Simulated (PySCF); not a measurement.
# ZrO2 (zirconia) at 3 levels

The job is set up through a Python script.

The results are computed with PySCF 2.14.0.

**1. Starting point**

ZrO2 has 3 atoms, charge 0, and is taken as a singlet. SMILES: `[O]=[Zr]=[O]`. The shape is that of a PBE0-D4/def2-TZVP optimisation.

Bond lengths: O1–Zr2 1.761 Å, Zr2–O3 1.761 Å. Angles: O1–Zr2–O3 107.9°.

**2. Energy and gradient at HF/3-21G (run 1)**

Contents of job.py:

```python
from pyscf import gto, scf

mol = gto.Mole()
mol.atom = '''
O      1.236826     2.366882     0.733970
Zr     0.658570    -0.910281     0.664806
O     -1.895395    -1.456601    -1.398586
'''
mol.charge = 0
mol.max_memory = 1860
mol.unit = 'bohr'
mol.spin = 0
mol.basis = '3-21g'
mol.verbose = 4
mol.build()

mf = scf.RHF(mol)
mf.conv_tol = 1e-10
mf.kernel()
if not mf.converged:
    mf = mf.newton().run(mf.mo_coeff, mf.mo_occ)

energy = mf.e_tot
print(f'total energy: {energy:.8f} hartree')
grad = mf.nuc_grad_method().kernel()
dip = mf.dip_moment()
pop, q = mf.mulliken_pop()
```

Started as:

```console
$ OMP_NUM_THREADS=1 python job.py
```

What it wrote:

```text
PySCF version 2.14.0

[... 67 lines left out ...]
converged SCF energy = -3670.97630903494
total energy: -3670.97630903 hartree
[... 9 lines left out ...]
Dipole moment(X, Y, Z, Debye):  4.30932, -5.95645,  4.34972
[... 58 lines left out ...]
charge of    2O =     -0.66919
```

Wall time 2.3 s (1 thread of Intel Xeon at 2.70GHz, shared host); peak memory 0.12 GiB.

**3. Energy and forces at r2SCAN/3-21G (run 2)**

Contents of run.py:

```python
from pyscf import gto, dft

mol = gto.M(
    atom='''
O      1.236826     2.366882     0.733970
Zr     0.658570    -0.910281     0.664806
O     -1.895395    -1.456601    -1.398586
''',
    max_memory=1860,
    unit='bohr',
    basis='3-21g',
    charge=0,
    verbose=3,
)

mf = dft.RKS(mol, xc='r2scan')
mf.grids.level = 5
mf.conv_tol = 1e-10
mf.kernel()
if not mf.converged:
    mf = mf.newton().run(mf.mo_coeff, mf.mo_occ)

etot = mf.e_tot
print('E(%s) = %.9f' % ('R2SCAN', etot))
grad = mf.nuc_grad_method().kernel()
mf.analyze()
```

Started as:

```console
$ OMP_NUM_THREADS=1 python run.py
```

What it wrote:

```text
converged SCF energy = -3673.66897680971
[... 11 lines left out ...]
MO #4   energy= -80.0762098263951  occ= 2
[... 9 lines left out ...]
MO #14  energy= -6.67750449259629  occ= 2
[... 9 lines left out ...]
MO #24  energy= -0.260180485484235 occ= 2
[... 9 lines left out ...]
MO #34  energy= 0.0395219577703316 occ= 0
[... 9 lines left out ...]
MO #44  energy= 0.753689510567001  occ= 0
[... 9 lines left out ...]
MO #54  energy= 2.81261146667386   occ= 0
[... 4 lines left out ...]
Dipole moment(X, Y, Z, Debye):  3.40923, -4.71232,  3.44119
```

Run time: 18 s. Hardware: 1 thread of Intel Xeon at 2.70GHz, shared host; peak memory 0.55 GiB.

**4. Energy and gradient at PBE0/def2-SVP (core potential) (run 3)**

Contents of calc.py:

```python
from pyscf import gto, dft

mol = gto.M(
    atom='''
O      0.654500     1.252500     0.388400
Zr     0.348500    -0.481700     0.351800
O     -1.003000    -0.770800    -0.740100
''',
    max_memory=1860,
    ecp={'Zr': 'def2-svp'},
    charge=0,
    basis='def2-svp',
    verbose=3,
    spin=0,
)

mf = dft.RKS(mol, xc='pbe0')
mf.conv_tol = 1e-10
mf.grids.level = 5
mf.kernel()
if not mf.converged:
    mf = mf.newton().run(mf.mo_coeff, mf.mo_occ)

e_tot = mf.e_tot
print('Final energy', e_tot)
grad = mf.nuc_grad_method().kernel()
mf.analyze()
```

Started as:

```console
$ OMP_NUM_THREADS=1 python calc.py
```

What it wrote:

```text
converged SCF energy = -197.244134202458
[... 16 lines left out ...]
MO #9   energy= -0.328460914451877 occ= 2
[... 9 lines left out ...]
MO #19  energy= 0.0372089057598275 occ= 0
[... 9 lines left out ...]
MO #29  energy= 0.286024515721978  occ= 0
[... 9 lines left out ...]
MO #39  energy= 0.983550108882721  occ= 0
[... 9 lines left out ...]
MO #49  energy= 2.69830265908798   occ= 0
[... 9 lines left out ...]
MO #59  energy= 33.4085965076266   occ= 0
[... 4 lines left out ...]
Dipole moment(X, Y, Z, Debye):  3.93589, -5.44031,  3.97280
```

It took 14 s on 1 thread of Intel Xeon at 2.70GHz, shared host; peak memory 0.59 GiB.

**5. The series**

```
run                           level  integration grid  core potential   energy (Eh)  dipole moment (D)  HOMO energy (eV)  LUMO energy (eV)  wall time
  1                        HF/3-21G                 –               –  -3670.976309               8.54             -9.97             -0.71      2.3 s
  2                    r2SCAN/3-21G                 5               –  -3673.668977               6.76             -4.84             -2.48       18 s
  3  PBE0/def2-SVP (core potential)                 5        def2-svp   -197.244134               7.80             -6.63             -2.83       14 s
```

**6. Outcome**

```
                       quantity          value
            run 3: total energy  -197.24413 Eh
           run 3: dipole moment         7.80 D
             run 3: HOMO energy       -6.63 eV
             run 3: LUMO energy       -2.83 eV
           run 3: HOMO–LUMO gap        3.81 eV
run 3: largest force on an atom     0.019 eV/Å
```

What this shows: The dipole moment runs from 6.76 D (r2SCAN/3-21G) to 8.54 D (HF/3-21G). The HOMO–LUMO gap runs from 2.36 eV (r2SCAN/3-21G) to 9.25 eV (HF/3-21G). Exact exchange widens orbital gaps. Totals of different functionals can't be ranked against each other. Some runs of one species differ in core potentials or relativity; totals across that change don't compare. In runs 1, 2 relativity is left out where basis or elements ask for it. All runs together took 35 s, the longest 18 s.
